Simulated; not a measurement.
# ZrOs (CsCl type): response to moved atoms and strain

Aim: move atoms of ZrOs (CsCl type) or strain its cell, and read the forces, the stress and the rise in energy.

Program: an electronic-structure code. Level of theory: DFT PBEsol, scalar-relativistic, plane waves, PAW. These are calculated values, not measurements.

2 further runs of the same task are left out: 2 that didn't finish.

### Step 1. The system as given

The structure is cubic, space group Pm-3m (No. 221). The conventional cell has a = 3.246 Å, b = 3.246 Å, c = 3.246 Å, α = 90.00°, β = 90.00°, γ = 90.00°. Around Zr (site symmetry m-3m) lie 8 Os at 2.81 Å. Os (site symmetry m-3m) has 8 Zr at 2.81 Å as nearest neighbours.

As a file:

```cif
data_structure
_symmetry_space_group_name_H-M 'Pm-3m'
_symmetry_Int_Tables_number 221
_cell_length_a 3.2461
_cell_length_b 3.2461
_cell_length_c 3.2461
_cell_angle_alpha 90.000
_cell_angle_beta 90.000
_cell_angle_gamma 90.000
_cell_volume 34.21
loop_
_atom_site_label
_atom_site_type_symbol
_atom_site_symmetry_multiplicity
_atom_site_Wyckoff_symbol
_atom_site_fract_x
_atom_site_fract_y
_atom_site_fract_z
_atom_site_occupancy
Zr1 Zr 1 a 0.00000 0.00000 0.00000 1
Os1 Os 1 b 0.50000 0.50000 0.50000 1
```

An earlier run at PBEsol left this cell at 17.103 Å³/atom and -0.01 GPa (10×10×10 mesh).

The changes: atom 1 (Zr) moved 0.05 Å along z; strain e5 = +0.01, atoms carried along.

### Step 2. Atom 1 (Zr) moved 0.05 Å along z

File input.yaml:

```yaml
crystal:
  lattice:
    - [3.2461279246, 0.0, 0.0]
    - [0.0, 3.2461279246, 0.0]
    - [0.0, 0.0, 3.2461279246]
  atoms:
    - { symbol: Zr, position: [0.0, 0.0, 0.0154029666] }
    - { symbol: Os, position: [0.5, 0.5, 0.5] }
basis:
  ecutwfc: 420
  ecutrho_ratio: 4
kpoints:
  mp_grid: { grid: [10, 10, 10] }
hamiltonian:
  xc: pbesol
scf:
  occupations: { method: gaussian, width: 0.05 }
output:
  forces: true
  stress: true
  eigenvalues: true
  write_density: true
  write_potential: true
  elf: true
  volumetric_format: npy
```

Run with:

```sh
$ dft run input.yaml --threads 4 --pin off --max-ram 4096MiB --backend cpu --events-out ev --progress --plain --runs-dir out
```

Output:

```text
Warning: RAYON_NUM_THREADS=4 ignored (pool sized by the plan → 4); use --threads N
Engine: dft, aarch64-unknown-linux-gnu
Pseudopotentials: kind: paw
Pseudopotential: Zr, paw, valence charge 12, recommended cutoff 420 eV (normal), Zr.paw
Pseudopotential: Os, paw, valence charge 16, recommended cutoff 420 eV (normal), Os.paw
Functional definition: PBEsol
  exchange = pbesol_x
  correlation = pbesol_c
Crystal: 2 atoms, lattice volume = 34.206 Å³
Basis set: ecut = 420 eV, 691 PW (Γ), exchange–correlation on 48×48×48 points (8 copies of the dense FFT grid, shifted against one another)
Bands: 18, of which v1, the nominal top of the filled ones, is band 14 counted from 1 (13 counted from 0)
Symmetry: 8 space group operations
Space group: P4mm (ITA 99), of the structure as read, at distance tolerance 3.2e-5 Å
k-points: 126 of 1000 (time reversal used)
Non-local potential: Zr, projectors of the file, l = 0: 3, l = 1: 2, l = 2: 2, l = 3: 2
Non-local potential: Os, projectors of the file, l = 0: 3, l = 1: 2, l = 2: 2, l = 3: 1
PAW form: soft (Blöchl's): semilocal exchange-correlation on the pseudo side does not see the compensation charge
PAW frozen core: Zr, regenerated for the run's functional, and the local potential with it (the file was generated under x = pbe(κ = 0.804, μ = 0.2195149727645171), c = pbe(β = 0.06672455060314922))
PAW frozen core: Os, regenerated for the run's functional, and the local potential with it (the file was generated under x = pbe(κ = 0.804, μ = 0.2195149727645171), c = pbe(β = 0.06672455060314922))
PAW one-centre angular grid: Zr, 590 points (default); XC on 64 Gauss nodes
PAW one-centre angular grid: Os, 590 points (default); XC on 64 Gauss nodes
Initial density: superposition of atomic densities (neutral atoms: chi_scale 0, normalization atom), corrected by the library's trained network
Initial wavefunctions: pseudopotential atomic-orbital guess
Functional: x = pbesol(κ = 0.804, μ = 0.12345679012345678), c = pbesol(β = 0.046)
SCF iter   1: F=—  HF=-15380.743650 eV  |F-HF|=—  |Δ(HF+E_count)|=         —  Δρ=2.71e-3  dr2=6.27e-4  ethr=1.77e-3  ⟨swp⟩=4.1  Hψ=9300  notcnv=0
preconditioner: auto → none  [insulator: Δε(μ)=0.200 eV  Ē_g=13.152 eV  σ=0.050 eV  W_gap=0.76  n_scr=6 (ndim 8)  ℏωp=26.9 eV  f_vac=0.000  D(μ)=0.24/eV (n_scr^D=0)  ε∞_Penn≈5.2]
SCF iter   2: F=—  HF=-15380.744359 eV  |F-HF|=—  |Δ(HF+E_count)|=   7.09e-4  Δρ=1.33e-3  dr2=1.29e-4  ethr=2.24e-6  ⟨swp⟩=2.9  Hψ=4911  notcnv=0
SCF iter   3: F=—  HF=-15380.744413 eV  |F-HF|=—  |Δ(HF+E_count)|=   5.45e-5  Δρ=1.70e-4  dr2=6.75e-6  ethr=4.61e-7  ⟨swp⟩=1.7  Hψ=3017  notcnv=0
SCF iter   4: F=—  HF=-15380.744411 eV  |F-HF|=—  |Δ(HF+E_count)|=   2.45e-6  Δρ=2.91e-5  dr2=4.03e-7  ethr=2.41e-8  ⟨swp⟩=2.0  Hψ=3578  notcnv=0
iter 5 did not close the SCF: its close was put off for the readings that it lacked (scf_convergence_deferred on its scf_iter line)
SCF iter   5: F=-15380.744411 eV  HF=-15380.744411 eV  |F-HF|=4.11e-10  |Δ(HF+E_count)|=   1.17e-7  Δρ=9.10e-6  dr2=1.02e-8  ethr=1.44e-9  ⟨swp⟩=2.1  Hψ=3363  notcnv=0
SCF iter   6: F=-15380.744411 eV  HF=-15380.744411 eV  |F-HF|=1.04e-10  |Δ(HF+E_count)|=  4.00e-11  Δρ=1.11e-6  dr2=2.23e-10  ethr=3.65e-11  ⟨swp⟩=4.4  Hψ=12068  notcnv=0
SCF 1 converged in 6 iterations: F = -15380.744411 eV  dr2 = 2.23e-10
SCF converged after 6 iterations
Free energy (F): -15380.744411 eV
Harris-Foulkes:  -15380.744411 eV  (|F-HF|=1.04e-10)
Internal energy: -15380.744113 eV  (E = F + TS)
E sigma→0 (E₀):  -15380.744262 eV
Entropy (-TS):   -0.000298 eV (-0.149 meV/atom)
Fermi energy:    20.025841 eV
--- Per-component energies (eV) ---
  E_band       = -176.680311
  E_kinetic    = 899.626168
  E_local      = -1523.033317  (includes V_loc(G=0)·N_el)
  E_nonlocal   = 81.898209
  E_hartree    = 567.260809
  E_xc         = -427.184402
  E_vxc        = -476.042325  (∫ρ·V_xc dr)
  E_paw        = -11779.918843  (= ΣΔE_a)
  E_vpaw       = -293.650970  (= ΣTr[D̂ρ^β])
  E_aug_tail   = -0.000047  (compensation charges beyond the density's cutoff)
  E_ewald      = -3199.806343
  E_core_change = 0.413653  (= ΣΔE_core)
  E_smearing   = -0.000298  (= −TS)
  E_closure    = 0.000000  (closes the sum)
  Σ components = -15380.744411   (vs F -15380.744411, Δ=0.00e0)
--- Forces (eV/Å), atoms counted from 1 ---
  atom   1  Zr     0.00000000     0.00000000    -0.40879972
  atom   2  Os    -0.00000000     0.00000000     0.40879850
  max |Σ_I F_I| component: 1.21e-6 eV/Å
--- Stress (GPa, compression-positive) ---
        0.187728       0.000000       0.000000
        0.000000       0.187728       0.000000
        0.000000       0.000000       0.108923
  P = ⅓ Tr σ = 0.1615 GPa (1.615 kbar)
--- Band table (eV; the first three rows and the last of 126) ---
  k-point 0: bands = ["-65.8559", "-28.4986", "-25.2558", "-25.2558", "-25.2547", "-6.3865", "-6.3853", "-6.3853", "12.0188", "14.7510", "14.7637", "18.4485", "18.4637", "18.4637", "22.2186", "22.2563", "25.3812", "25.3812"]
  k-point 1: bands = ["-65.8557", "-28.4970", "-25.2592", "-25.2549", "-25.2549", "-6.4429", "-6.3840", "-6.3840", "12.2430", "14.8541", "14.9434", "18.4372", "18.4372", "18.5173", "21.9632", "22.3158", "24.5253", "24.5253"]
  k-point 2: bands = ["-65.8550", "-28.4929", "-25.2708", "-25.2525", "-25.2525", "-6.5880", "-6.3805", "-6.3805", "12.8797", "15.1555", "15.4237", "18.3828", "18.3828", "18.7108", "21.2054", "22.5069", "23.2057", "23.2057"]
  k-point 125: bands = ["-65.8485", "-28.3680", "-25.3243", "-25.3243", "-25.3234", "-6.8178", "-6.8166", "-6.8166", "17.1586", "17.1586", "17.1651", "17.8914", "17.9001", "17.9001", "20.6867", "20.6879", "24.0474", "25.4537"]
```

Wall time 4.4 s (4 threads of Arm Neoverse N1, shared host); peak memory 0.46 GiB.

In short: volume 17.103 Å³/atom, pressure 0.16 GPa, no gap.

Forces on the atoms, as numbers:

| atom | x (eV/Å) | y (eV/Å) | z (eV/Å) |
| --- | --- | --- | --- |
| Zr1 | 0.000 | 0.000 | -0.409 |
| Os2 | 0.000 | 0.000 | 0.409 |

Density in a lattice plane of the grid's cell (edges 3.25 and 3.25 Å, at 0.000 of the third edge), which holds Zr.

Ten even steps from '0' (0.17 e/Å³) to '9' (4.05 e/Å³):
```
899975210000000001257999
999863200000000000236899
887542100000000000124578
554321000000000000012345
221110000000000000001112
000000000000000000000000
000000000000000000000000
000000000000000000000000
000000000000000000000000
000000000000000000000000
000000000000000000000000
000000000000000000000000
000000000000000000000000
111100000000000000000111
433211000000000000011233
766432100000000000123466
998753100000000000135789
999974210000000001247999
789985310000000001358998
679985310000000001358997
```
Columns run along the first of these edges and rows up along the second, over one cell in 24 and 20 even steps from the bottom left corner. Atoms in the plane (fractional): Zr at (0.00, 0.02).

ELF in the same plane.

Ten even steps from '0' (0.01) to '9' (0.79):
```
246999742112221124799964
789998631112221113689998
999986421123332112468999
998864312234443221346889
766532222345554322223566
322211223455555432211222
111112344555555544321111
111223455555555555432211
122334555555555555543322
222334555665556655543322
112234455566666555443221
111123345556665554332111
111112234556665543221111
554322223455555432222345
887753222345554322235778
999986322234443222368999
889997521123332112579998
467999732112221123799976
025899742112221124799852
014899742111211124799841
```
Columns run along the first of these edges and rows up along the second, over one cell in 24 and 20 even steps from the bottom left corner. Atoms in the plane (fractional): Zr at (0.00, 0.02).

Both are smooth fields of the valence electrons: close to the nuclei they are not physical.

Outside the cores ELF peaks at 0.49 on the Os–Os line, 1.7 Å from Os.

ELF in the plane through atom 1 (Zr) and two of its nearest Os neighbours, 7.2 Å on a side, that atom in the middle and its first bond to the right.

Values, 10 rows by 13 columns:
```
0.38 0.18 0.19 0.36 0.19 0.41 0.31 0.27 0.42 0.37 0.30 0.11 0.42
0.37 0.19 0.78 0.28 0.74 0.24 0.47 0.58 0.63 0.46 0.24 0.74 0.23
0.33 0.18 0.65 0.80 0.38 0.28 0.35 0.65 0.50 0.24 0.31 0.33 0.76
0.41 0.33 0.34 0.26 0.20 0.13 0.18 0.26 0.39 0.45 0.30 0.36 0.31
0.38 0.66 0.67 0.35 0.18 0.73 0.66 0.75 0.20 0.33 0.61 0.70 0.43
0.49 0.66 0.62 0.33 0.18 0.74 0.67 0.72 0.20 0.37 0.68 0.65 0.38
0.34 0.37 0.29 0.45 0.39 0.23 0.16 0.13 0.22 0.29 0.36 0.31 0.41
0.75 0.32 0.33 0.22 0.51 0.60 0.33 0.25 0.38 0.80 0.65 0.19 0.32
0.26 0.71 0.26 0.51 0.56 0.63 0.44 0.21 0.75 0.29 0.77 0.20 0.38
0.44 0.11 0.34 0.37 0.44 0.26 0.32 0.39 0.17 0.37 0.19 0.21 0.39
```
Atoms in the plane (Å from the middle): Os (0.9, 2.6), Os (2.8, 0.0), Os (-2.8, 0.0), Zr (-1.9, 2.6), Os (-0.9, -2.7), Zr (0.0, 0.0), Zr (1.9, -2.6).

### Step 3. Strain e5 = +0.01, atoms carried along

File input.yaml:

```yaml
crystal:
  lattice:
    - [3.2461279246, 0.0, 0.0162306396]
    - [0.0, 3.2461279246, 0.0]
    - [0.0162306396, 0.0, 3.2461279246]
  atoms:
    - { symbol: Zr, position: [0.0, 0.0, 0.0] }
    - { symbol: Os, position: [0.5, 0.5, 0.5] }
basis:
  ecutwfc: 420
  ecutrho_ratio: 4
kpoints:
  mp_grid: { grid: [10, 10, 10] }
hamiltonian:
  xc: pbesol
scf:
  occupations: { method: gaussian, width: 0.05 }
output:
  forces: true
  stress: true
  eigenvalues: true
```

Run with:

```sh
$ dft run input.yaml --threads 4 --pin off --max-ram 4096MiB --backend cpu --events-out ev --progress --plain --runs-dir out
```

Output:

```text
Warning: RAYON_NUM_THREADS=4 ignored (pool sized by the plan → 4); use --threads N
[... 7 set-up lines as earlier in the session ...]
Crystal: 2 atoms, lattice volume = 34.205 Å³
Basis set: ecut = 420 eV, 691 PW (Γ), exchange–correlation on 48×48×48 points (8 copies of the dense FFT grid, shifted against one another)
Bands: 18, of which v1, the nominal top of the filled ones, is band 14 counted from 1 (13 counted from 0)
[... 1 set-up line as earlier in the session ...]
Space group: Cmmm (ITA 65), of the structure as read, at distance tolerance 3.2e-5 Å
k-points: 186 of 1000
[... 10 set-up lines as earlier in the session ...]
SCF iter   1: F=—  HF=-15380.752896 eV  |F-HF|=—  |Δ(HF+E_count)|=         —  Δρ=2.72e-3  dr2=6.20e-4  ethr=1.77e-3  ⟨swp⟩=4.1  Hψ=13686  notcnv=0
preconditioner: auto → none  [insulator: Δε(μ)=0.065 eV  Ē_g=13.152 eV  σ=0.050 eV  W_gap=0.64  n_scr=6 (ndim 8)  ℏωp=26.9 eV  f_vac=0.000  D(μ)=0.15/eV (n_scr^D=0)  ε∞_Penn≈5.2]
SCF iter   2: F=—  HF=-15380.753603 eV  |F-HF|=—  |Δ(HF+E_count)|=   7.07e-4  Δρ=1.34e-3  dr2=1.30e-4  ethr=2.21e-6  ⟨swp⟩=2.9  Hψ=7219  notcnv=0
SCF iter   3: F=—  HF=-15380.753658 eV  |F-HF|=—  |Δ(HF+E_count)|=   5.45e-5  Δρ=1.42e-4  dr2=2.85e-6  ethr=4.65e-7  ⟨swp⟩=1.0  Hψ=3337  notcnv=0
SCF iter   4: F=—  HF=-15380.753657 eV  |F-HF|=—  |Δ(HF+E_count)|=   5.31e-7  Δρ=1.26e-5  dr2=2.20e-8  ethr=1.02e-8  ⟨swp⟩=2.0  Hψ=5728  notcnv=0
iter 5 did not close the SCF: its close was put off for the readings that it lacked (scf_convergence_deferred on its scf_iter line)
SCF iter   5: F=-15380.753657 eV  HF=-15380.753657 eV  |F-HF|=2.00e-11  |Δ(HF+E_count)|=  1.69e-10  Δρ=2.64e-6  dr2=7.21e-10  ethr=7.85e-11  ⟨swp⟩=2.6  Hψ=5857  notcnv=0
SCF iter   6: F=-15380.753657 eV  HF=-15380.753657 eV  |F-HF|=0.00e0  |Δ(HF+E_count)|=  1.09e-10  Δρ=3.02e-7  dr2=7.24e-12  ethr=2.57e-12  ⟨swp⟩=1.1  Hψ=10153  notcnv=0
SCF 1 converged in 6 iterations: F = -15380.753657 eV  dr2 = 7.24e-12
SCF converged after 6 iterations
Free energy (F): -15380.753657 eV
Harris-Foulkes:  -15380.753657 eV  (|F-HF|=0.00e0)
Internal energy: -15380.753467 eV  (E = F + TS)
E sigma→0 (E₀):  -15380.753562 eV
Entropy (-TS):   -0.000191 eV (-0.095 meV/atom)
Fermi energy:    20.035149 eV
--- Per-component energies (eV) ---
  E_band       = -176.663170
  E_kinetic    = 899.571033
  E_local      = -1522.174193  (includes V_loc(G=0)·N_el)
  E_nonlocal   = 81.880380
  E_hartree    = 566.862581
  E_xc         = -427.172661
  E_vxc        = -476.026675  (∫ρ·V_xc dr)
  E_paw        = -11779.909321  (= ΣΔE_a)
  E_vpaw       = -293.638790  (= ΣTr[D̂ρ^β])
  E_aug_tail   = -0.000048  (compensation charges beyond the density's cutoff)
  E_ewald      = -3200.224892
  E_core_change = 0.413653  (= ΣΔE_core)
  E_smearing   = -0.000191  (= −TS)
  E_closure    = -0.000000  (closes the sum)
  Σ components = -15380.753657   (vs F -15380.753657, Δ=0.00e0)
--- Forces (eV/Å), atoms counted from 1 ---
  atom   1  Zr    -0.00000000     0.00000000     0.00000000
  atom   2  Os     0.00000000    -0.00000000     0.00000000
  max |Σ_I F_I| component: 4.73e-29 eV/Å
--- Stress (GPa, compression-positive) ---
       -0.015021       0.000000      -0.913814
        0.000000       0.053115      -0.000000
       -0.913814      -0.000000      -0.015021
  P = ⅓ Tr σ = 0.0077 GPa (0.077 kbar)
--- Band table (eV; the first three rows and the last of 186) ---
  k-point 0: bands = ["-65.8555", "-28.4997", "-25.2584", "-25.2545", "-25.2510", "-6.3902", "-6.3863", "-6.3823", "12.0179", "14.7575", "14.7584", "18.3964", "18.4571", "18.5213", "22.2492", "22.2513", "25.3216", "25.3972"]
  k-point 1: bands = ["-65.8552", "-28.4981", "-25.2609", "-25.2535", "-25.2520", "-6.4430", "-6.3850", "-6.3847", "12.2422", "14.8613", "14.9380", "18.4051", "18.4311", "18.5556", "21.9570", "22.3479", "24.5318", "24.5359"]
  k-point 2: bands = ["-65.8546", "-28.4941", "-25.2713", "-25.2511", "-25.2509", "-6.5880", "-6.3816", "-6.3815", "12.8792", "15.1640", "15.4187", "18.3731", "18.3782", "18.7288", "21.1970", "22.5413", "23.2115", "23.2124"]
  k-point 185: bands = ["-65.8481", "-28.3693", "-25.3256", "-25.3228", "-25.3205", "-6.8186", "-6.8178", "-6.8167", "17.1377", "17.1645", "17.1919", "17.8572", "17.8919", "17.9261", "20.6891", "20.6898", "24.0511", "25.4544"]
```

Wall time 2.8 s (4 threads of Arm Neoverse N1, shared host); peak memory 0.46 GiB.

Result: volume 17.102 Å³/atom, pressure 0.01 GPa, metallic.

### Step 4. Results

| change | change of free energy (meV/atom) | largest force (eV/Å) | largest change of stress (GPa) |
| --- | --- | --- | --- |
| atom 1 (Zr) moved 0.05 Å along z | 5.10 | 0.409 | 0.20 |
| strain e5 = +0.01, atoms carried along | 0.48 | 0.000 | 0.91 |

Moving atom 1 by 0.05 Å meets a restoring force of 0.409 eV/Å along the move, a force constant of about 8.2 eV/Å². No change lowers the energy by more than 0.5 meV/atom; other distortions weren't tried. Spin–orbit coupling is left out, though the cell holds Os; in elements this heavy it can shift levels and gaps by tenths of an eV.
